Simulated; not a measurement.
# Ni2O: a trial structure relaxed

Where does Ni2O go from the start given, anti-fluorite type (Fm-3m, No. 225)?

Method: DFT PBE, scalar-relativistic, plane waves, PAW.

### 1 The starting structure

It takes space group Fm-3m (No. 225, cubic). The conventional cell has a = 4.729 Å, b = 4.729 Å, c = 4.729 Å, α = 90.00°, β = 90.00°, γ = 90.00°. Around Ni (site symmetry -43m) lie 4 O at 2.05 Å. O (site symmetry m-3m) is surrounded by 8 Ni at 2.05 Å.

Structure file:

```cif
data_structure
_symmetry_space_group_name_H-M 'P 1'
_symmetry_Int_Tables_number 1
_cell_length_a 3.3436
_cell_length_b 3.3436
_cell_length_c 3.3436
_cell_angle_alpha 60.000
_cell_angle_beta 60.000
_cell_angle_gamma 60.000
_cell_volume 26.43
loop_
_atom_site_label
_atom_site_type_symbol
_atom_site_fract_x
_atom_site_fract_y
_atom_site_fract_z
_atom_site_occupancy
Ni1 Ni 0.25000 0.25000 0.25000 1
Ni2 Ni 0.75000 0.75000 0.75000 1
O1 O 0.00000 0.00000 0.00000 1
```

This is candidate A: anti-fluorite type (Fm-3m, No. 225).

### 2 A first look at the start (candidate A)

input.yaml

```yaml
crystal:
  lattice:
    - [0.0, 2.3642750049, 2.3642750049]
    - [2.3642750049, 0.0, 2.3642750049]
    - [2.3642750049, 2.3642750049, 0.0]
  atoms:
    - { symbol: Ni, position: [0.25, 0.25, 0.25], spin: 2.0 }
    - { symbol: Ni, position: [0.75, 0.75, 0.75], spin: 2.0 }
    - { symbol: O, position: [0.0, 0.0, 0.0] }
basis:
  ecutwfc: 420
kpoints:
  mp_grid: { grid: [6, 6, 6] }
hamiltonian:
  xc: pbe
scf:
  occupations: { method: gaussian, width: 0.1 }
  lower_state_search: "off"
output:
  forces: true
  stress: true
  eigenvalues: true
  populations: true
magnetization:
  spin_polarized: true
```

On the command line:

```sh
dft run input.yaml --threads 1 --pin off --max-ram 2560MiB --backend cpu --events-out ev --progress --plain --runs-dir out
```

The log of the run, cut to the lines that bear on the results:

```text
[...]
SCF converged after 11 iterations
Magnetization: 2.2697 μB (22.1348 up, 19.8652 down)
Absolute magnetization: 2.4159 μB (∫|ρ↑−ρ↓|, with the PAW one-centre terms)
Spin contamination: 0.0145 ħ² per cell (⟨S²⟩ above its minimum at these occupations)
Per-site moments (μB) at R_I (Å): [(0.9819719252944933, 0.844602914007591), (0.9819719252944932, 0.8446029140075908), (0.35248284735862373, 0.8446029140075908)]
Free energy (F): -12242.907952 eV
[...]
E sigma→0 (E₀):  -12242.903275 eV
Entropy (-TS):   -0.009353 eV (-3.118 meV/atom)
Fermi energy:    18.665738 eV
[...]
--- Forces (eV/Å), atoms counted from 1 ---
  atom   1  Ni    -0.00000000     0.00000000    -0.00000000
  atom   2  Ni    -0.00000000    -0.00000000     0.00000000
  atom   3  O     -0.00000000     0.00000000    -0.00000000
[...]
--- Stress (GPa, compression-positive) ---
       45.452295       0.000000      -0.000000
       -0.000000      45.452295       0.000000
       -0.000000       0.000000      45.452295
  P = ⅓ Tr σ = 45.4523 GPa (454.523 kbar)
--- Band table (eV; the first three rows and the last of 32) ---
[...]
--- Löwdin populations: 3 sites ---
  site symbol       q [e]    m [muB]
     0     Ni     17.3897     0.9438
     1     Ni     17.3897     0.9438
     2      O      6.8613     0.4298
  spilling = 0.008553 (of n_electrons = 42.000000)
```

Run time: 2.6 s. Hardware: 1 thread of Arm Neoverse V2, shared host; peak memory 0.28 GiB.

Per atom:

```csv
atom,moment in the atom's sphere (μB),Löwdin electrons
Ni1,0.98,17.39
Ni2,0.98,17.39
O3,0.35,6.86
```

The Löwdin counts miss 0.36 of the 42 electrons, which the atomic orbitals do not span, so they are no charges.

Read-out: pressure 45.5 GPa, largest force 0.00 eV/Å, gap on this mesh none (metal). With stress or forces this large, a rough relaxation on a coarse mesh goes ahead of the careful one.

### 3 A loose first relaxation (candidate A)

input.yaml, as its differences from that of step 2:

```diff
@@ -6,5 +6,5 @@
   atoms:
-    - { symbol: Ni, position: [0.25, 0.25, 0.25], spin: 2.0 }
-    - { symbol: Ni, position: [0.75, 0.75, 0.75], spin: 2.0 }
-    - { symbol: O, position: [0.0, 0.0, 0.0] }
+    - { symbol: Ni, position: [0.25, 0.25, 0.25], spin: 1.08 }
+    - { symbol: Ni, position: [0.75, 0.75, 0.75], spin: 1.08 }
+    - { symbol: O, position: [0.0, 0.0, 0.0], spin: 0.39 }
 basis:
@@ -25 +25,6 @@
   spin_polarized: true
+relax:
+  adjacent_minimum: "off"
+  f_tol: 0.04
+  max_steps: 70
+  cell: { stress_tol: 0.4 }
```

On the command line:

```sh
dft run input.yaml --threads 1 --pin off --max-ram 2560MiB --backend cpu --events-out ev --progress --plain --runs-dir out
```

The log of the run:

```text
Warning: RAYON_NUM_THREADS=1 ignored (pool sized by the plan → 1); use --threads N
Engine: dft, aarch64-unknown-linux-gnu
Pseudopotentials: kind: paw
Pseudopotential: Ni, paw, valence charge 18, recommended cutoff 420 eV (normal), Ni.paw
Pseudopotential: O, paw, valence charge 6, recommended cutoff 420 eV (normal), O.paw
Functional definition: PBE
  parameter kappa = 0.804
  parameter beta = 0.06672455060314922
  exchange = pbe_x(kappa = kappa, mu = beta*pi^2/3)
  correlation = pbe_c(beta = beta)
Crystal: 3 atoms, lattice volume = 26.432 Å³
Basis set: ecut = 420 eV, 531 PW (Γ), exchange–correlation on 48×48×48 points (8 copies of the dense FFT grid, shifted against one another)
Bands: 27, of which v1, the nominal top of the filled ones, is band 21 counted from 1 (20 counted from 0)
Symmetry: 48 space group operations
Space group: Fm-3m (ITA 225), of the structure as read, at distance tolerance 3.0e-5 Å
Magnetic group: BNS 225.116 (UNI 1618), of the structure as read, at distance tolerance 3.0e-5 Å
k-points: 16 of 216
Non-local potential: Ni, projectors of the file, l = 0: 3, l = 1: 2, l = 2: 3, l = 3: 1
Non-local potential: O, projectors of the file, l = 0: 2, l = 1: 2, l = 2: 1
PAW form: soft (Blöchl's): semilocal exchange-correlation on the pseudo side does not see the compensation charge
PAW one-centre angular grid: Ni, 590 points (default); XC on 64 Gauss nodes
PAW one-centre angular grid: O, 110 points (default); XC on 64 Gauss nodes
Initial density: superposition of atomic densities (chi_scale 0.1, normalization cell, long waves kept (reshape's long-wave potential 0.00 eV rms))
Starting moments: Σ|m| = 2.55 μB on 3 of 3 sites
Initial wavefunctions: pseudopotential atomic-orbital guess
Functional: x = pbe(κ = 0.804, μ = 0.2195149727645171), c = pbe(β = 0.06672455060314922)
SCF iter   1: F=—  HF=-12248.417424 eV  |F-HF|=—  |Δ(HF+E_count)|=         —  Δρ=2.86e-1 (↑1.50e-1 ↓2.86e-1)  dr2=3.72e1  dr2_m=1.95e0  M=0.888 μB ∫|m|=0.914 μB  β_m=0.30  ethr=3.10e-3  ⟨swp⟩=4.9  Hψ=2988  notcnv=0
preconditioner: auto → Kerker (q_TF=auto, 2.947 Å⁻¹)  [metal: Δε(μ)=0.037 eV  Ē_g=12.419 eV  σ=0.100 eV  W_gap=0.20  n_scr=14 (ndim 8)  ℏωp=36.8 eV  f_vac=0.000  D(μ)=2.92/eV (n_scr^D=50)]
spin=Collinear: Kerker preconditioning applied to the charge; magnetization (m = ρ↑ − ρ↓) channel mixes plain (no charge-response kernel on spin).
SCF iter   2: F=—  HF=-12243.245441 eV  |F-HF|=—  |Δ(HF+E_count)|=    5.17e0  Δρ=3.27e-2 (↑3.27e-2 ↓3.05e-2)  dr2=6.10e-1  dr2_m=7.73e-2  M=1.987 μB ∫|m|=2.025 μB  β_m=1.00  ethr=3.10e-3  ⟨swp⟩=3.5  Hψ=2118  notcnv=0  defer=42
SCF iter   3: F=—  HF=-12242.990690 eV  |F-HF|=—  |Δ(HF+E_count)|=   2.55e-1  Δρ=2.71e-2 (↑2.71e-2 ↓1.83e-2)  dr2=4.39e-1  dr2_m=1.97e-2  M=2.059 μB ∫|m|=2.155 μB  β_m=1.00  ethr=1.45e-3  ⟨swp⟩=3.5  Hψ=1612  notcnv=0  defer=31
SCF iter   4: F=—  HF=-12242.823547 eV  |F-HF|=—  |Δ(HF+E_count)|=   1.67e-1  Δρ=1.65e-2 (↑1.29e-2 ↓1.65e-2)  dr2=5.63e-2  dr2_m=2.68e-2  M=2.166 μB ∫|m|=2.280 μB  β_m=0.30  ethr=1.05e-3  ⟨swp⟩=2.3  Hψ=1539  notcnv=0  defer=32
SCF iter   5: F=—  HF=-12242.878667 eV  |F-HF|=—  |Δ(HF+E_count)|=   5.51e-2  Δρ=2.17e-2 (↑5.13e-3 ↓2.17e-2)  dr2=6.72e-2  dr2_m=3.62e-2  M=2.237 μB ∫|m|=2.348 μB  β_m=0.30  ethr=1.34e-4  ⟨swp⟩=2.2  Hψ=1451  notcnv=0  defer=32
SCF iter   6: F=—  HF=-12242.892830 eV  |F-HF|=—  |Δ(HF+E_count)|=   1.42e-2  Δρ=1.62e-2 (↑4.33e-3 ↓1.62e-2)  dr2=3.14e-2  dr2_m=2.24e-2  M=2.249 μB ∫|m|=2.366 μB  β_m=1.00  ethr=1.34e-4  ⟨swp⟩=1.0  Hψ=850  notcnv=0  defer=32
SCF iter   7: F=—  HF=-12242.886533 eV  |F-HF|=—  |Δ(HF+E_count)|=   6.30e-3  Δρ=1.72e-3 (↑5.64e-4 ↓1.72e-3)  dr2=8.05e-4  dr2_m=1.37e-4  M=2.240 μB ∫|m|=2.368 μB  β_m=0.30  ethr=7.47e-5  ⟨swp⟩=1.6  Hψ=913  notcnv=0  defer=32
SCF iter   8: F=—  HF=-12242.895984 eV  |F-HF|=—  |Δ(HF+E_count)|=   9.45e-3  Δρ=2.04e-3 (↑2.04e-3 ↓1.55e-3)  dr2=1.56e-3  dr2_m=1.66e-4  M=2.246 μB ∫|m|=2.377 μB  β_m=1.00  ethr=1.92e-6  ⟨swp⟩=2.2  Hψ=1539  notcnv=0  defer=32
SCF iter   9: F=—  HF=-12242.901672 eV  |F-HF|=—  |Δ(HF+E_count)|=   5.69e-3  Δρ=1.67e-3 (↑1.67e-3 ↓5.51e-4)  dr2=6.03e-4  dr2_m=1.18e-4  M=2.251 μB ∫|m|=2.387 μB  β_m=1.00  ethr=1.92e-6  ⟨swp⟩=2.0  Hψ=1362  notcnv=0  defer=32
SCF iter  10: F=—  HF=-12242.904357 eV  |F-HF|=—  |Δ(HF+E_count)|=   2.69e-3  Δρ=7.57e-4 (↑7.57e-4 ↓3.32e-4)  dr2=3.70e-5  dr2_m=6.59e-5  M=2.256 μB ∫|m|=2.394 μB  β_m=1.00  ethr=1.44e-6  ⟨swp⟩=2.3  Hψ=1427  notcnv=0  defer=32
SCF iter  11: F=—  HF=-12242.905806 eV  |F-HF|=—  |Δ(HF+E_count)|=   1.45e-3  Δρ=3.84e-4 (↑3.84e-4 ↓3.82e-4)  dr2=2.97e-6  dr2_m=3.25e-5  M=2.260 μB ∫|m|=2.400 μB  β_m=1.00  ethr=8.80e-8  ⟨swp⟩=2.0  Hψ=1484  notcnv=0  defer=32
SCF iter  12: F=—  HF=-12242.906695 eV  |F-HF|=—  |Δ(HF+E_count)|=   8.88e-4  Δρ=2.70e-4 (↑2.70e-4 ↓2.14e-4)  dr2=3.07e-6  dr2_m=1.17e-5  M=2.262 μB ∫|m|=2.403 μB  β_m=0.30  ethr=7.08e-9  ⟨swp⟩=2.3  Hψ=1566  notcnv=0  defer=32
Mixer restart at iter 12: flushing history
spin-set hold released at iteration 12 (site moments contracting): the magnetisation degrees of freedom join the quasi-Newton model from the next iteration; the mixer history was flushed
SCF iter  13: F=—  HF=-12242.907301 eV  |F-HF|=—  |Δ(HF+E_count)|=   6.06e-4  Δρ=4.11e-4 (↑3.18e-4 ↓4.11e-4)  dr2=3.37e-6  dr2_m=3.01e-5  M=2.264 μB ∫|m|=2.406 μB  β_m=0.65  ethr=7.08e-9  ⟨swp⟩=2.0  Hψ=1506  notcnv=0  defer=32
SCF iter  14: F=—  HF=-12242.907969 eV  |F-HF|=—  |Δ(HF+E_count)|=   6.68e-4  Δρ=4.32e-4 (↑4.32e-4 ↓3.40e-4)  dr2=8.02e-5  dr2_m=3.64e-6  M=2.268 μB ∫|m|=2.412 μB  β_m=0.60  ethr=7.08e-9  ⟨swp⟩=3.1  Hψ=2106  notcnv=0  defer=32
SCF iter  15: F=—  HF=-12242.907956 eV  |F-HF|=—  |Δ(HF+E_count)|=   1.30e-5  Δρ=4.70e-4 (↑1.33e-4 ↓4.70e-4)  dr2=3.96e-5  dr2_m=1.50e-5  M=2.271 μB ∫|m|=2.415 μB  β_m=0.61  ethr=7.08e-9  ⟨swp⟩=3.0  Hψ=1769  notcnv=0  defer=32
SCF iter  16: F=—  HF=-12242.907952 eV  |F-HF|=—  |Δ(HF+E_count)|=   3.49e-6  Δρ=1.56e-4 (↑7.12e-5 ↓1.56e-4)  dr2=4.30e-6  dr2_m=2.24e-6  M=2.270 μB ∫|m|=2.414 μB  β_m=0.69  ethr=7.08e-9  ⟨swp⟩=2.0  Hψ=1441  notcnv=0  defer=32
SCF iter  17: F=—  HF=-12242.907952 eV  |F-HF|=—  |Δ(HF+E_count)|=   1.79e-7  Δρ=3.12e-5 (↑1.35e-5 ↓3.12e-5)  dr2=1.13e-7  dr2_m=1.08e-7  M=2.270 μB ∫|m|=2.414 μB  β_m=0.73  ethr=7.08e-9  ⟨swp⟩=2.1  Hψ=1019  notcnv=0  defer=32
iter 18 did not close the SCF: its close was put off until two iterations running show no level that it waits for move by more than its bar (scf_convergence_deferred on its scf_iter line)
SCF iter  18: F=-12242.907952 eV  HF=-12242.907952 eV  |F-HF|=1.72e-8  |Δ(HF+E_count)|=   1.61e-8  Δρ=8.52e-6 (↑8.52e-6 ↓6.43e-6)  dr2=2.86e-8  dr2_m=2.99e-9  M=2.270 μB ∫|m|=2.414 μB  β_m=0.87  ethr=2.38e-10  ⟨swp⟩=8.7  Hψ=3883  notcnv=0
iter 19 did not close the SCF: its close was put off until two iterations running show no level that it waits for move by more than its bar (scf_convergence_deferred on its scf_iter line)
SCF iter  19: F=-12242.907952 eV  HF=-12242.907952 eV  |F-HF|=1.30e-9  |Δ(HF+E_count)|=  8.46e-10  Δρ=3.05e-6 (↑1.83e-6 ↓3.05e-6)  dr2=3.54e-9  dr2_m=8.09e-10  M=2.270 μB ∫|m|=2.414 μB  β_m=0.93  ethr=6.82e-11  ⟨swp⟩=2.2  Hψ=2628  notcnv=0
SCF iter  20: F=-12242.907952 eV  HF=-12242.907952 eV  |F-HF|=7.46e-11  |Δ(HF+E_count)|=  2.64e-10  Δρ=6.11e-7 (↑6.11e-7 ↓5.55e-7)  dr2=3.44e-10  dr2_m=1.40e-11  M=2.270 μB ∫|m|=2.414 μB  ethr=8.43e-12  ⟨swp⟩=1.5  Hψ=1864  notcnv=0
SCF 1 converged in 20 iterations: F = -12242.907952 eV  dr2 = 3.44e-10
relax step   1: F+E_penalty+E_count = -12242.90795188 eV  Δ(F+E_penalty+E_count) = +0.000e0 eV  max|allowed force component| = 1.388e-17 eV/Å  Δτ_max = 0.0000 Å  P = +45.452 GPa  Ω = 26.432 Å³  (20 SCF iters, dr2 threshold 1.00e-7 eV, accepted)
[... from here on, the SCF cycles and remarks between the steps are left out ...]
relax step   2: F+E_penalty+E_count = -12243.31666412 eV  Δ(F+E_penalty+E_count) = -4.087e-1 eV  max|allowed force component| = 8.635e-17 eV/Å  Δτ_max = 0.0000 Å  P = +24.582 GPa  Ω = 28.365 Å³  energy of the carried Pulay correction = -6.493e-3 eV  (10 SCF iters, dr2 threshold 3.00e-7 eV, accepted)
relax step   3: F+E_penalty+E_count = -12243.54110180 eV  Δ(F+E_penalty+E_count) = -2.244e-1 eV  max|allowed force component| = 9.560e-17 eV/Å  Δτ_max = 0.0000 Å  P = +4.650 GPa  Ω = 31.034 Å³  energy of the carried Pulay correction = -1.475e-2 eV  (9 SCF iters, dr2 threshold 3.00e-7 eV, accepted)
relax step   4: F+E_penalty+E_count = -12243.55024961 eV  Δ(F+E_penalty+E_count) = -9.148e-3 eV  max|allowed force component| = 6.939e-17 eV/Å  Δτ_max = 0.0000 Å  P = +0.551 GPa  Ω = 31.730 Å³  energy of the carried Pulay correction = -1.678e-2 eV  (7 SCF iters, dr2 threshold 3.00e-7 eV, accepted)
relax step   5: F+E_penalty+E_count = -12243.55014385 eV  Δ(F+E_penalty+E_count) = +1.058e-4 eV  max|allowed force component| = 4.934e-17 eV/Å  Δτ_max = 0.0000 Å  P = +0.016 GPa  Ω = 31.826 Å³  energy of the carried Pulay correction = -1.705e-2 eV  (6 SCF iters, dr2 threshold 3.00e-7 eV, accepted)
relax step   6: F+E_penalty+E_count = -12243.58973440 eV  Δ(F+E_penalty+E_count) = -3.959e-2 eV  max|allowed force component| = 6.785e-17 eV/Å  Δτ_max = 0.0000 Å  P = +1.833 GPa  Ω = 31.826 Å³  stress off target by 1.83e0 GPa  SCF on the basis re-selected at this cell (its energy is not comparable with the rows above)  (9 SCF iters)
relax step   7: F+E_penalty+E_count = -12243.59098476 eV  Δ(F+E_penalty+E_count) = -1.250e-3 eV  max|allowed force component| = 2.621e-17 eV/Å  Δτ_max = 0.0000 Å  P = +0.259 GPa  Ω = 32.157 Å³  energy of the carried Pulay correction = -8.978e-4 eV  (6 SCF iters, dr2 threshold 3.00e-7 eV, accepted)
relax step   8: F+E_penalty+E_count = -12243.59168467 eV  Δ(F+E_penalty+E_count) = -6.999e-4 eV  max|allowed force component| = 2.776e-17 eV/Å  Δτ_max = 0.0000 Å  P = +0.259 GPa  Ω = 32.157 Å³  stress off target by 2.59e-1 GPa  SCF on the basis re-selected at this cell (its energy is not comparable with the rows above)  (6 SCF iters)
basis re-selected at this cell: Δ(F+E_penalty+E_count) = -6.999e-4 eV, ΔP = -0.000 GPa vs the last step (what re-selecting the basis moved, of the pressure what is left beyond the Pulay correction that the steps carried, after the strain that the cell walked since its last selection, with what the two solves' SCF thresholds leave and, on support functions, any second-order correction that the steps lacked; it is no measure of the basis error at this ecutwfc). This SCF's stress stands 2.59e-1 GPa from its target on what of the cell is left free (relax.cell.stress_tol is 4.00e-1 GPa) and its largest allowed force component is 2.78e-17 eV/Å (relax.f_tol is 4.00e-2 eV/Å): within both
SCF converged after 6 iterations
Magnetization: 2.5215 μB (22.2607 up, 19.7393 down)
Absolute magnetization: 2.6287 μB (∫|ρ↑−ρ↓|, with the PAW one-centre terms)
Spin contamination: 0.0129 ħ² per cell (⟨S²⟩ above its minimum at these occupations)
Per-site moments (μB) at R_I (Å): [(1.0761182588996614, 0.9016509808873567), (1.076118258899662, 0.9016509808873563), (0.39289105651511486, 0.9016509808873563)]
Free energy (F): -12243.591685 eV
Harris-Foulkes:  -12243.591685 eV  (|F-HF|=3.91e-10)
Internal energy: -12243.584028 eV  (E = F + TS)
E sigma→0 (E₀):  -12243.587856 eV
Entropy (-TS):   -0.007657 eV (-2.552 meV/atom)
Fermi energy:    14.313893 eV
--- Per-component energies (eV) ---
  E_band       = -678.411460
  E_kinetic    = 736.143843
  E_local      = -8015.148955  (includes V_loc(G=0)·N_el)
  E_nonlocal   = 1340.861258
  E_hartree    = 3339.973614
  E_xc         = -238.712024
  E_vxc        = -306.657008  (∫ρ·V_xc dr)
  E_paw        = -3432.504278  (= ΣΔE_a)
  E_vpaw       = -1113.561570  (= ΣTr[D̂ρ^β])
  E_aug_tail   = 0.003364  (compensation charges beyond the density's cutoff)
  E_ewald      = -5974.200849
  E_smearing   = -0.007657  (= −TS)
  E_closure    = 0.000000  (closes the sum)
  Σ components = -12243.591685   (vs F -12243.591685, Δ=0.00e0)
--- Forces (eV/Å), atoms counted from 1 ---
  atom   1  Ni     0.00000000     0.00000000     0.00000000
  atom   2  Ni    -0.00000000    -0.00000000    -0.00000000
  atom   3  O      0.00000000    -0.00000000    -0.00000000
  max |Σ_I F_I| component: 1.85e-17 eV/Å
--- Stress (GPa, compression-positive) ---
        0.258557       0.000000       0.000000
        0.000000       0.258557       0.000000
        0.000000       0.000000       0.258557
  P = ⅓ Tr σ = 0.2586 GPa (2.586 kbar)
--- Band table (eV; the first three rows and the last of 32) ---
  k-point 0 ↑: bands = ["-89.3884", "-89.3605", "-49.8284", "-49.8284", "-49.8284", "-49.7480", "-49.7480", "-49.7480", "-6.0022", "7.8084", "7.8084", "7.8084", "10.6416", "10.6416", "10.7155", "13.1326", "13.1326", "13.1326", "13.5843", "13.5843", "13.7280", "13.7280", "13.7280", "22.2865", "22.2865", "22.2865", "28.8581"]
[... 3 lines left out ...]
--- Relaxed structure (6 steps of the walk, 6 accepted, 2 SCFs on fresh bases) ---
  F+E_penalty+E_count = -12243.59168467 eV   max|allowed force component| = 2.776e-17 eV/Å   (the final SCF, on the basis selected at the relaxed cell)
  cell:  # Å, volume = 32.1575 Å³
    - [-3.2881036654776092e-34, 2.5239681771171174, 2.5239681771171174]
    - [2.5239681771171174, -1.528615209369003e-34, 2.5239681771171174]
    - [2.5239681771171174, 2.5239681771171174, -5.939293025843924e-34]
  atoms:
    - { symbol: Ni, position: [0.25, 0.25, 0.25] }
    - { symbol: Ni, position: [0.7500000000000001, 0.7500000000000001, 0.7500000000000001] }
    - { symbol: O, position: [1.5705906801288585e-34, -5.334298359264822e-35, -6.15631948173645e-35] }
--- Löwdin populations: 3 sites ---
  site symbol       q [e]    m [muB]
     0     Ni     17.3984     1.0567
     1     Ni     17.3984     1.0567
     2      O      6.8673     0.4579
  spilling = 0.008000 (of n_electrons = 42.000000)
```

Wall time 16 s (1 thread of Arm Neoverse V2, shared host); peak memory 0.3 GiB.

Relaxation path:

```
step  energy from step 1 (eV/cell)  largest force component (eV/Å)  pressure (GPa)  volume (Å³)
   1                        0.0000                          0.0000           45.45        26.43
   2                       -0.4087                          0.0000           24.58        28.36
   3                       -0.6331                          0.0000            4.65        31.03
   4                       -0.6423                          0.0000            0.55        31.73
   5                       -0.6422                          0.0000            0.02        31.83
   6                       -0.6818                          0.0000            1.83        31.83
   7                       -0.6830                          0.0000            0.26        32.16
   8                       -0.6837                          0.0000            0.26        32.16
```

Step 1 is the start. Steps 6, 8 each repeat the geometry before them on a plane-wave basis chosen anew, so the energy can jump there without any move.

Lengths and angles in the start's conventional setting:

|  | before | after | change |
| --- | --- | --- | --- |
| a (Å) | 4.729 | 5.048 | +6.8 % |
| b (Å) | 4.729 | 5.048 | +6.8 % |
| c (Å) | 4.729 | 5.048 | +6.8 % |
| volume (Å³/atom) | 8.81 | 10.72 | +21.7 % |
| shortest distance (Å) | 2.048 | 2.186 | +6.8 % |
| space group (0.01 Å) | Fm-3m | Fm-3m | same |

The run keeps the 48 symmetry operations of the start, so it could not have lowered the symmetry.

By site:

```csv
atom,moment in the atom's sphere (μB),Löwdin electrons
Ni1,1.08,17.40
Ni2,1.08,17.40
O3,0.39,6.87
```

The Löwdin counts miss 0.34 of the 42 electrons, which the atomic orbitals do not span, so they are no charges.

(Part 1 of 3 ends here.)
